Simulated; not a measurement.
# YMg2PtC6N6: from a guess to a relaxed structure

Where does this trial cell of YMg2PtC6N6 go when cell and atoms are let free?

Computed with an electronic-structure code (DFT PBE, scalar-relativistic, plane waves, PAW, unless a step's input says otherwise).

## Step 1: Starting point

The structure is cubic, space group Fm-3m (No. 225). The conventional cell has a = 10.567 Å, b = 10.567 Å, c = 10.567 Å, α = 90.00°, β = 90.00°, γ = 90.00°. Y (site symmetry m-3m) has 6 C at 2.11 Å in its first shell of neighbours. Around Mg (site symmetry -43m) lie 12 C at 3.77 Å and 12 N at 3.79 Å. Around Pt (site symmetry m-3m) lie 6 N at 2.01 Å. Around C (site symmetry 4mm) lie 1 N at 1.17 Å. N (site symmetry 4mm) is surrounded by 1 C at 1.17 Å and 1 Pt at 2.01 Å.

Coordinates:

```xyz
16
Lattice="0.0000 5.2835 5.2835 5.2835 0.0000 5.2835 5.2835 5.2835 0.0000" Properties=species:S:1:pos:R:3 pbc="T T T"
Y     0.0000    0.0000    0.0000
Mg    2.6418    2.6418    2.6418
Mg    7.9253    7.9253    7.9253
Pt    5.2835    5.2835    5.2835
C     2.1060    5.2835    5.2835
C     5.2835    2.1060    5.2835
C     5.2835    5.2835    2.1060
C     8.4610    5.2835    5.2835
C     5.2835    8.4610    5.2835
C     5.2835    5.2835    8.4610
N     3.2760    5.2835    5.2835
N     5.2835    3.2760    5.2835
N     5.2835    5.2835    3.2760
N     7.2910    5.2835    5.2835
N     5.2835    7.2910    5.2835
N     5.2835    5.2835    7.2910
```

The cell is invented: cyanide-bridged rock-salt net of two metals, 2 guest cations a cell (Fm-3m, No. 225). Its size is a rough estimate.

## Step 2: Probe: one point on a coarse mesh

File input.yaml:

```yaml
crystal:
  lattice:
    - [0.0, 5.2835, 5.2835]
    - [5.2835, 0.0, 5.2835]
    - [5.2835, 5.2835, 0.0]
  atoms:
    - { symbol: "Y", position: [0.0, 0.0, 0.0] }
    - { symbol: Mg, position: [0.25, 0.25, 0.25] }
    - { symbol: Mg, position: [0.75, 0.75, 0.75] }
    - { symbol: Pt, position: [0.5, 0.5, 0.5] }
    - { symbol: C, position: [0.80070029, 0.19929971, 0.19929971] }
    - { symbol: C, position: [0.19929971, 0.80070029, 0.19929971] }
    - { symbol: C, position: [0.19929971, 0.19929971, 0.80070029] }
    - { symbol: C, position: [0.19929971, 0.80070029, 0.80070029] }
    - { symbol: C, position: [0.80070029, 0.19929971, 0.80070029] }
    - { symbol: C, position: [0.80070029, 0.80070029, 0.19929971] }
    - { symbol: "N", position: [0.68997823, 0.31002177, 0.31002177] }
    - { symbol: "N", position: [0.31002177, 0.68997823, 0.31002177] }
    - { symbol: "N", position: [0.31002177, 0.31002177, 0.68997823] }
    - { symbol: "N", position: [0.31002177, 0.68997823, 0.68997823] }
    - { symbol: "N", position: [0.68997823, 0.31002177, 0.68997823] }
    - { symbol: "N", position: [0.68997823, 0.68997823, 0.31002177] }
basis:
  ecutwfc: 420
kpoints:
  mp_grid: { grid: [4, 4, 4] }
hamiltonian:
  xc: pbe
scf:
  occupations: { method: gaussian, width: 0.1 }
  lower_state_search: "off"
output:
  forces: true
  stress: true
  eigenvalues: true
```

Launch:

```
$ dft run input.yaml --threads 1 --pin off --max-ram 2560MiB --backend cpu --events-out ev --progress --plain --runs-dir out
```

Standard output (excerpt; [...] marks lines left out):

```text
[...]
SCF converged after 12 iterations
Free energy (F): -24014.013958 eV
[...]
E sigma→0 (E₀):  -24013.977700 eV
Entropy (-TS):   -0.072516 eV (-4.532 meV/atom)
Fermi energy:    4.572874 eV
[...]
--- Forces (eV/Å), atoms counted from 1 ---
  atom   1  Y     -0.00000000    -0.00000000     0.00000000
  atom   2  Mg     0.00000000     0.00000000     0.00000000
  atom   3  Mg     0.00000000     0.00000000    -0.00000000
  atom   4  Pt     0.00000000    -0.00000000    -0.00000000
  atom   5  C      5.00138656     0.00000000    -0.00000000
  atom   6  C     -0.00000000     5.00138656    -0.00000000
  atom   7  C     -0.00000000    -0.00000000     5.00138656
  atom   8  C     -5.00138656    -0.00000000     0.00000000
[...]
--- Stress (GPa, compression-positive) ---
       15.859574       0.000000      -0.000000
       -0.000000      15.859574       0.000000
        0.000000      -0.000000      15.859574
  P = ⅓ Tr σ = 15.8596 GPa (158.596 kbar)
--- Band table (eV; the first three rows and the last of 8) ---
[...]
```

It took 28 s on 1 thread of Intel Xeon at 2.50GHz (Skylake/Cascade Lake), shared host; peak memory 0.62 GiB.

The probe gives pressure 15.9 GPa, largest force 5.00 eV/Å, gap on this mesh none (metal). A cheap, loose relaxation comes first.

## Step 3: Spin check on a coarse mesh

input.yaml, as its differences from that of step 2:

```diff
@@ -9,3 +9,3 @@
     - { symbol: Mg, position: [0.75, 0.75, 0.75] }
-    - { symbol: Pt, position: [0.5, 0.5, 0.5] }
+    - { symbol: Pt, position: [0.5, 0.5, 0.5], spin: 1.0 }
     - { symbol: C, position: [0.80070029, 0.19929971, 0.19929971] }
@@ -35 +35,4 @@
   eigenvalues: true
+  populations: true
+magnetization:
+  spin_polarized: true
```

Launch:

```
$ dft run input.yaml --threads 1 --pin off --max-ram 2560MiB --backend cpu --events-out ev --progress --plain --runs-dir out
```

Standard output (excerpt; [...] marks lines left out):

```text
[...]
SCF converged after 24 iterations
Magnetization: 0.6736 μB (51.8368 up, 51.1632 down)
Absolute magnetization: 0.8059 μB (∫|ρ↑−ρ↓|, with the PAW one-centre terms)
Spin contamination: 0.0132 ħ² per cell (⟨S²⟩ above its minimum at these occupations)
[...]
Free energy (F): -24014.030814 eV
[...]
E sigma→0 (E₀):  -24013.998332 eV
Entropy (-TS):   -0.064964 eV (-4.060 meV/atom)
Fermi energy:    4.551507 eV
[...]
--- Forces (eV/Å), atoms counted from 1 ---
  atom   1  Y     -0.00000000     0.00000000    -0.00000000
  atom   2  Mg     0.00000000     0.00000000    -0.00000000
  atom   3  Mg     0.00000000     0.00000000    -0.00000000
  atom   4  Pt     0.00000000     0.00000000     0.00000000
  atom   5  C      5.09666864     0.00000000     0.00000000
  atom   6  C     -0.00000000     5.09666864    -0.00000000
  atom   7  C      0.00000000    -0.00000000     5.09666864
  atom   8  C     -5.09666864    -0.00000000     0.00000000
[...]
--- Stress (GPa, compression-positive) ---
       16.199163      -0.000000       0.000000
        0.000000      16.199163      -0.000000
        0.000000       0.000000      16.199163
  P = ⅓ Tr σ = 16.1992 GPa (161.992 kbar)
--- Band table (eV; the first three rows and the last of 16) ---
[...]
--- Löwdin populations: 16 sites ---
  site symbol       q [e]    m [muB]
     0      Y     10.6181     0.0929
     1     Mg      9.7064    -0.0298
     2     Mg      9.7064    -0.0298
     3     Pt     16.6306     0.2544
     4      C      4.0665    -0.0015
     5      C      4.0665    -0.0015
     6      C      4.0665    -0.0015
     7      C      4.0665    -0.0015
     8      C      4.0665    -0.0015
     9      C      4.0665    -0.0015
    10      N      5.2099     0.0616
    11      N      5.2099     0.0616
    12      N      5.2099     0.0616
    13      N      5.2099     0.0616
    14      N      5.2099     0.0616
    15      N      5.2099     0.0616
  spilling = 0.006607 (of n_electrons = 103.000000)
```

It took 99 s on 1 thread of Intel Xeon at 2.50GHz (Skylake/Cascade Lake), shared host; peak memory 0.78 GiB.

Per atom:

| atom | moment in the atom's sphere (μB) | Löwdin electrons |
| --- | --- | --- |
| Y1 | 0.02 | 10.62 |
| Mg2 | -0.02 | 9.71 |
| Mg3 | -0.02 | 9.71 |
| Pt4 | 0.27 | 16.63 |
| C5 | 0.00 | 4.07 |
| C6 | 0.00 | 4.07 |
| C7 | 0.00 | 4.07 |
| C8 | 0.00 | 4.07 |
| C9 | 0.00 | 4.07 |
| C10 | 0.00 | 4.07 |
| N11 | 0.02 | 5.21 |
| N12 | 0.02 | 5.21 |
| N13 | 0.02 | 5.21 |
| N14 | 0.02 | 5.21 |
| N15 | 0.02 | 5.21 |
| N16 | 0.02 | 5.21 |

The Löwdin counts miss 0.68 of the 103 electrons, which the atomic orbitals do not span, so they are no charges.

The same cell is solved with trial moments on Pt. The largest site moment that stays is 0.27 μB and the cell's total 0.67 μB. 

## Step 4: A loose first relaxation

input.yaml, as its differences from that of step 3:

```diff
@@ -9,3 +9,3 @@
     - { symbol: Mg, position: [0.75, 0.75, 0.75] }
-    - { symbol: Pt, position: [0.5, 0.5, 0.5], spin: 1.0 }
+    - { symbol: Pt, position: [0.5, 0.5, 0.5] }
     - { symbol: C, position: [0.80070029, 0.19929971, 0.19929971] }
@@ -35,4 +35,6 @@
   eigenvalues: true
-  populations: true
-magnetization:
-  spin_polarized: true
+relax:
+  adjacent_minimum: "off"
+  f_tol: 0.04
+  max_steps: 70
+  cell: { stress_tol: 0.4 }
```

Launch:

```
$ dft run input.yaml --threads 1 --pin off --max-ram 2560MiB --backend cpu --events-out ev --progress --plain --runs-dir out
```

Standard output:

```text
Warning: RAYON_NUM_THREADS=1 ignored (pool sized by the plan → 1); use --threads N
Engine: dft, x86_64-unknown-linux-gnu
Pseudopotentials: kind: paw
Pseudopotential: Y, paw, valence charge 11, recommended cutoff 420 eV (normal), Y.paw
Pseudopotential: Mg, paw, valence charge 10, recommended cutoff 420 eV (normal), Mg.paw
Pseudopotential: Pt, paw, valence charge 18, recommended cutoff 420 eV (normal), Pt.paw
Pseudopotential: C, paw, valence charge 4, recommended cutoff 420 eV (normal), C.paw
Pseudopotential: N, paw, valence charge 5, recommended cutoff 420 eV (normal), N.paw
Functional definition: PBE
  parameter kappa = 0.804
  parameter beta = 0.06672455060314922
  exchange = pbe_x(kappa = kappa, mu = beta*pi^2/3)
  correlation = pbe_c(beta = beta)
Crystal: 16 atoms, lattice volume = 294.982 Å³
Basis set: ecut = 420 eV, 5769 PW (Γ), exchange–correlation on 100×100×100 points (8 copies of the dense FFT grid, shifted against one another)
Bands: 68, of which v1, the nominal top of the filled ones, is band 52 counted from 1 (51 counted from 0)
Symmetry: 48 space group operations
Space group: Fm-3m (ITA 225), of the structure as read, at distance tolerance 6.7e-5 Å
k-points: 8 of 64
Non-local potential: Y, projectors of the file, l = 0: 3, l = 1: 2, l = 2: 2, l = 3: 1
Non-local potential: Mg, projectors of the file, l = 0: 3, l = 1: 2, l = 2: 1
Non-local potential: Pt, projectors of the file, l = 0: 3, l = 1: 2, l = 2: 2, l = 3: 1
Non-local potential: C, projectors of the file, l = 0: 2, l = 1: 2, l = 2: 1
Non-local potential: N, projectors of the file, l = 0: 2, l = 1: 2, l = 2: 1
PAW form: soft (Blöchl's): semilocal exchange-correlation on the pseudo side does not see the compensation charge
PAW one-centre angular grid: Y, 590 points (default); XC on 64 Gauss nodes
PAW one-centre angular grid: Mg, 110 points (default); XC on 64 Gauss nodes
PAW one-centre angular grid: Pt, 590 points (default); XC on 64 Gauss nodes
PAW one-centre angular grid: C, 110 points (default); XC on 64 Gauss nodes
PAW one-centre angular grid: N, 110 points (default); XC on 64 Gauss nodes
Initial density: superposition of atomic densities (neutral atoms: chi_scale 0, normalization atom), corrected by the library's trained network
Initial wavefunctions: pseudopotential atomic-orbital guess
Functional: x = pbe(κ = 0.804, μ = 0.2195149727645171), c = pbe(β = 0.06672455060314922)
SCF iter   1: F=—  HF=-24014.587943 eV  |F-HF|=—  |Δ(HF+E_count)|=         —  Δρ=1.60e-2  dr2=2.27e0  ethr=1.77e-3  ⟨swp⟩=8.4  Hψ=2405  notcnv=0
preconditioner: auto → LDOS  [metal: Δε(μ)=0.090 eV  Ē_g=8.270 eV  σ=0.100 eV  W_gap=0.47  n_scr=58 (ndim 8)  ℏωp=16.6 eV  f_vac=0.087  D(μ)=10.14/eV (n_scr^D=64)  β→1.0]
SCF iter   2: F=—  HF=-24014.040667 eV  |F-HF|=—  |Δ(HF+E_count)|=   5.47e-1  Δρ=1.86e-2  dr2=2.03e0  ethr=1.77e-3  ⟨swp⟩=3.6  Hψ=949  notcnv=0  defer=44
SCF iter   3: F=—  HF=-24014.072073 eV  |F-HF|=—  |Δ(HF+E_count)|=   3.14e-2  Δρ=5.81e-3  dr2=3.11e-1  ethr=1.77e-3  ⟨swp⟩=2.6  Hψ=765  notcnv=0  defer=33
SCF iter   4: F=—  HF=-24014.017198 eV  |F-HF|=—  |Δ(HF+E_count)|=   5.49e-2  Δρ=3.04e-3  dr2=6.91e-2  ethr=3.02e-4  ⟨swp⟩=3.0  Hψ=644  notcnv=0  defer=34
SCF iter   5: F=—  HF=-24014.017332 eV  |F-HF|=—  |Δ(HF+E_count)|=   1.35e-4  Δρ=2.55e-3  dr2=4.62e-2  ethr=6.71e-5  ⟨swp⟩=1.2  Hψ=634  notcnv=0  defer=32
SCF iter   6: F=—  HF=-24014.014053 eV  |F-HF|=—  |Δ(HF+E_count)|=   3.28e-3  Δρ=3.29e-4  dr2=5.82e-4  ethr=4.48e-5  ⟨swp⟩=1.2  Hψ=503  notcnv=0  defer=32
SCF iter   7: F=—  HF=-24014.014053 eV  |F-HF|=—  |Δ(HF+E_count)|=   6.76e-8  Δρ=1.19e-4  dr2=4.10e-5  ethr=5.65e-7  ⟨swp⟩=2.0  Hψ=678  notcnv=0  defer=32
SCF iter   8: F=—  HF=-24014.013958 eV  |F-HF|=—  |Δ(HF+E_count)|=   9.45e-5  Δρ=4.09e-5  dr2=7.11e-6  ethr=3.98e-8  ⟨swp⟩=2.0  Hψ=808  notcnv=0  defer=32
SCF iter   9: F=—  HF=-24014.013958 eV  |F-HF|=—  |Δ(HF+E_count)|=   3.44e-7  Δρ=1.51e-5  dr2=1.23e-6  ethr=6.90e-9  ⟨swp⟩=2.0  Hψ=676  notcnv=0  defer=32
SCF iter  10: F=—  HF=-24014.013958 eV  |F-HF|=—  |Δ(HF+E_count)|=   5.93e-8  Δρ=1.27e-5  dr2=5.74e-7  ethr=1.20e-9  ⟨swp⟩=2.1  Hψ=694  notcnv=0  defer=32
SCF iter  11: F=—  HF=-24014.013958 eV  |F-HF|=—  |Δ(HF+E_count)|=   2.42e-8  Δρ=7.27e-6  dr2=3.28e-7  ethr=5.57e-10  ⟨swp⟩=1.0  Hψ=501  notcnv=0  defer=32
SCF iter  12: F=-24014.013958 eV  HF=-24014.013958 eV  |F-HF|=1.69e-8  |Δ(HF+E_count)|=   5.04e-8  Δρ=2.67e-6  dr2=2.43e-8  ethr=9.71e-11  ⟨swp⟩=8.8  Hψ=2257  notcnv=0
SCF 1 converged in 12 iterations: F = -24014.013958 eV  dr2 = 2.43e-8
relax step   1: F+E_penalty+E_count = -24014.01395755 eV  Δ(F+E_penalty+E_count) = +0.000e0 eV  max|allowed force component| = 5.001e0 eV/Å  Δτ_max = 0.0000 Å  P = +15.860 GPa  Ω = 294.982 Å³  (12 SCF iters, dr2 threshold 1.00e-7 eV, accepted)
[... from here on, the SCF cycles and remarks between the steps are left out ...]
relax step   2: F+E_penalty+E_count = -24019.31824225 eV  Δ(F+E_penalty+E_count) = -5.304e0 eV  max|allowed force component| = 2.789e-1 eV/Å  Δτ_max = 0.1750 Å  P = +4.638 GPa  Ω = 340.263 Å³  energy of the carried Pulay correction = -7.839e-2 eV  (15 SCF iters, dr2 threshold 1.60e-6 eV, accepted)
relax step   3: F+E_penalty+E_count = -24019.65950323 eV  Δ(F+E_penalty+E_count) = -3.413e-1 eV  max|allowed force component| = 6.714e-1 eV/Å  Δτ_max = 0.0210 Å  P = +1.886 GPa  Ω = 357.089 Å³  energy of the carried Pulay correction = -1.048e-1 eV  (13 SCF iters, dr2 threshold 1.60e-6 eV, accepted)
relax step   4: F+E_penalty+E_count = -24019.79390673 eV  Δ(F+E_penalty+E_count) = -1.344e-1 eV  max|allowed force component| = 3.572e-2 eV/Å  Δτ_max = 0.0208 Å  P = -0.322 GPa  Ω = 376.439 Å³  energy of the carried Pulay correction = -1.335e-1 eV  (12 SCF iters, dr2 threshold 1.60e-6 eV, accepted)
relax step   5: F+E_penalty+E_count = -24020.22377990 eV  Δ(F+E_penalty+E_count) = -4.299e-1 eV  max|allowed force component| = 5.495e-2 eV/Å  Δτ_max = 0.0000 Å  P = +1.023 GPa  Ω = 376.439 Å³  stress off target by 1.02e0 GPa  SCF on the basis re-selected at this cell (its energy is not comparable with the rows above)  (10 SCF iters)
relax step   6: F+E_penalty+E_count = -24020.23491241 eV  Δ(F+E_penalty+E_count) = -1.113e-2 eV  max|allowed force component| = 1.966e-1 eV/Å  Δτ_max = 0.0062 Å  P = +0.077 GPa  Ω = 384.375 Å³  energy of the carried Pulay correction = -1.253e-2 eV  (10 SCF iters, dr2 threshold 1.60e-6 eV, accepted)
relax step   7: F+E_penalty+E_count = -24020.23477536 eV  Δ(F+E_penalty+E_count) = +1.371e-4 eV  max|allowed force component| = 2.001e-1 eV/Å  Δτ_max = 0.0100 Å  P = +0.092 GPa  Ω = 385.765 Å³  energy of the carried Pulay correction = -1.493e-2 eV  (10 SCF iters, dr2 threshold 1.60e-6 eV, accepted)
relax step   8: F+E_penalty+E_count = -24020.23727852 eV  Δ(F+E_penalty+E_count) = -2.503e-3 eV  max|allowed force component| = 1.081e-2 eV/Å  Δτ_max = 0.0034 Å  P = -0.012 GPa  Ω = 385.088 Å³  energy of the carried Pulay correction = -1.375e-2 eV  (6 SCF iters, dr2 threshold 1.60e-6 eV, accepted)
relax step   9: F+E_penalty+E_count = -24020.25074387 eV  Δ(F+E_penalty+E_count) = -1.347e-2 eV  max|allowed force component| = 1.061e-2 eV/Å  Δτ_max = 0.0000 Å  P = -0.006 GPa  Ω = 385.088 Å³  stress off target by 5.85e-3 GPa  SCF on the basis re-selected at this cell (its energy is not comparable with the rows above)  (9 SCF iters)
basis re-selected at this cell: Δ(F+E_penalty+E_count) = -1.347e-2 eV, ΔP = +0.006 GPa vs the last step (what re-selecting the basis moved, of the pressure what is left beyond the Pulay correction that the steps carried, after the strain that the cell walked since its last selection, with what the two solves' SCF thresholds leave and, on support functions, any second-order correction that the steps lacked; it is no measure of the basis error at this ecutwfc). This SCF's stress stands 5.85e-3 GPa from its target on what of the cell is left free (relax.cell.stress_tol is 4.00e-1 GPa) and its largest allowed force component is 1.06e-2 eV/Å (relax.f_tol is 4.00e-2 eV/Å): within both
SCF converged after 9 iterations
Free energy (F): -24020.250744 eV
Harris-Foulkes:  -24020.250744 eV  (|F-HF|=3.19e-9)
Internal energy: -24020.166477 eV  (E = F + TS)
E sigma→0 (E₀):  -24020.208611 eV
Entropy (-TS):   -0.084267 eV (-5.267 meV/atom)
Fermi energy:    2.591473 eV
--- Per-component energies (eV) ---
  E_band       = -1882.178951
  E_kinetic    = 2356.908810
  E_local      = -12766.232653  (includes V_loc(G=0)·N_el)
  E_nonlocal   = 898.022867
  E_hartree    = 4767.851626
  E_xc         = -1112.336067
  E_vxc        = -1350.700175  (∫ρ·V_xc dr)
  E_paw        = -14224.691664  (= ΣΔE_a)
  E_vpaw       = -555.881577  (= ΣTr[D̂ρ^β])
  E_aug_tail   = 0.000886  (compensation charges beyond the density's cutoff)
  E_ewald      = -3939.690283
  E_smearing   = -0.084267  (= −TS)
  E_closure    = 0.000000  (closes the sum)
  Σ components = -24020.250744   (vs F -24020.250744, Δ=0.00e0)
--- Forces (eV/Å), atoms counted from 1 ---
  atom   1  Y      0.00000000    -0.00000000     0.00000000
  atom   2  Mg    -0.00000000     0.00000000     0.00000000
  atom   3  Mg    -0.00000000    -0.00000000    -0.00000000
  atom   4  Pt     0.00000000    -0.00000000    -0.00000000
  atom   5  C      0.00973272    -0.00000000    -0.00000000
  atom   6  C      0.00000000     0.00973272     0.00000000
  atom   7  C     -0.00000000    -0.00000000     0.00973272
  atom   8  C     -0.00973272     0.00000000     0.00000000
  atom   9  C     -0.00000000    -0.00973272     0.00000000
  atom  10  C      0.00000000     0.00000000    -0.00973272
  atom  11  N     -0.01061163    -0.00000000     0.00000000
  atom  12  N      0.00000000    -0.01061163     0.00000000
  atom  13  N     -0.00000000     0.00000000    -0.01061163
  atom  14  N      0.01061163    -0.00000000    -0.00000000
  atom  15  N     -0.00000000     0.01061163    -0.00000000
  atom  16  N      0.00000000    -0.00000000     0.01061163
  max |Σ_I F_I| component: 1.21e-17 eV/Å
--- Stress (GPa, compression-positive) ---
       -0.005847       0.000000       0.000000
        0.000000      -0.005847       0.000000
        0.000000       0.000000      -0.005847
  P = ⅓ Tr σ = -0.0058 GPa (-0.058 kbar)
--- Band table (eV; the first three rows and the last of 8) ---
  k-point 0: bands = ["-98.6076", "-73.2380", "-73.2380", "-52.7858", "-52.7858", "-52.7858", "-41.2957", "-40.0052", "-40.0052", "-40.0052", "-40.0052", "-40.0052", "-40.0052", "-21.2702", "-21.2702", "-21.2702", "-16.8436", "-16.6120", "-16.6120", "-16.6030", "-16.6030", "-16.6030", "-8.3035", "-7.6220", "-7.6220", "-5.9884", "-5.9884", "-5.9884", "-4.3135", "-4.3135", "-4.3135", "-3.9174", "-3.1658", "-3.1658", "-2.7557", "-2.7557", "-2.7557", "-2.6092", "-2.6092", "-2.6092", "-2.2388", "-2.2388", "-2.2388", "-2.1799", "-2.1799", "-2.1799", "-1.3829", "-1.3829", "-1.3829", "1.7924", "2.1868", "2.5986", "2.5986", "3.1777", "3.1777", "3.1777", "4.7501", "4.7501", "4.7501", "5.7173", "5.7173", "5.7173", "5.8360", "5.8360", "5.8360", "6.6790", "6.6790", "6.6790"]
[... 3 lines left out ...]
--- Relaxed structure (7 steps of the walk, 7 accepted, 2 SCFs on fresh bases) ---
  F+E_penalty+E_count = -24020.25074387 eV   max|allowed force component| = 1.061e-2 eV/Å   (the final SCF, on the basis selected at the relaxed cell)
  cell:  # Å, volume = 385.0883 Å³
    - [2.2164868317884522e-33, 5.774443298932623, 5.774443298932623]
    - [5.774443298932623, -1.5031347471830697e-33, 5.774443298932623]
    - [5.774443298932623, 5.774443298932623, 2.0891025334871916e-33]
  atoms:
    - { symbol: Y, position: [2.1956966491142134e-18, -1.3851357365908394e-19, -8.772526331741372e-19] }
    - { symbol: Mg, position: [0.25, 0.25, 0.25] }
    - { symbol: Mg, position: [0.75, 0.75, 0.75] }
    - { symbol: Pt, position: [0.5, 0.5, 0.5] }
    - { symbol: C, position: [0.7813519603892785, 0.2186480396107216, 0.21864803961072155] }
    - { symbol: C, position: [0.2186480396107216, 0.7813519603892785, 0.21864803961072155] }
    - { symbol: C, position: [0.2186480396107216, 0.2186480396107216, 0.7813519603892785] }
    - { symbol: C, position: [0.21864803961072143, 0.7813519603892786, 0.7813519603892787] }
    - { symbol: C, position: [0.7813519603892786, 0.21864803961072143, 0.7813519603892787] }
    - { symbol: C, position: [0.7813519603892786, 0.7813519603892786, 0.21864803961072143] }
    - { symbol: N, position: [0.6802190397470445, 0.3197809602529555, 0.31978096025295555] }
    - { symbol: N, position: [0.3197809602529555, 0.6802190397470445, 0.31978096025295555] }
    - { symbol: N, position: [0.3197809602529555, 0.3197809602529555, 0.6802190397470445] }
    - { symbol: N, position: [0.31978096025295555, 0.6802190397470445, 0.6802190397470445] }
    - { symbol: N, position: [0.6802190397470445, 0.31978096025295555, 0.6802190397470445] }
    - { symbol: N, position: [0.6802190397470445, 0.6802190397470445, 0.31978096025295555] }
```

Wall time 3.6 min (1 thread of Intel Xeon at 2.50GHz (Skylake/Cascade Lake), shared host); peak memory 0.75 GiB.

Step by step:

```csv
step,E - E(step 1) (eV/cell),largest force component (eV/Å),pressure (GPa),volume (Å³)
1,0.0000,5.0014,15.86,294.98
2,-5.3043,0.2789,4.64,340.26
3,-5.6455,0.6714,1.89,357.09
4,-5.7799,0.0357,-0.32,376.44
5,-6.2098,0.0549,1.02,376.44
6,-6.2210,0.1966,0.08,384.38
7,-6.2208,0.2001,0.09,385.76
8,-6.2233,0.0108,-0.01,385.09
9,-6.2368,0.0106,-0.01,385.09
```

Step 1 is the start. Steps 5, 9 each repeat the geometry before them on a plane-wave basis chosen anew, so the energy can jump there without any move.

|  | before | after | change |
| --- | --- | --- | --- |
| a (Å) | 7.472 | 8.166 | +9.3 % |
| b (Å) | 7.472 | 8.166 | +9.3 % |
| c (Å) | 7.472 | 8.166 | +9.3 % |
| volume (Å³/atom) | 18.44 | 24.07 | +30.5 % |
| shortest distance (Å) | 1.170 | 1.168 | -0.2 % |
| space group (0.01 Å) | Fm-3m | Fm-3m | same |

Forces and stress were held to the start's 48 operations: a distortion of lower symmetry was not tested.

[end of part 1 of 2]
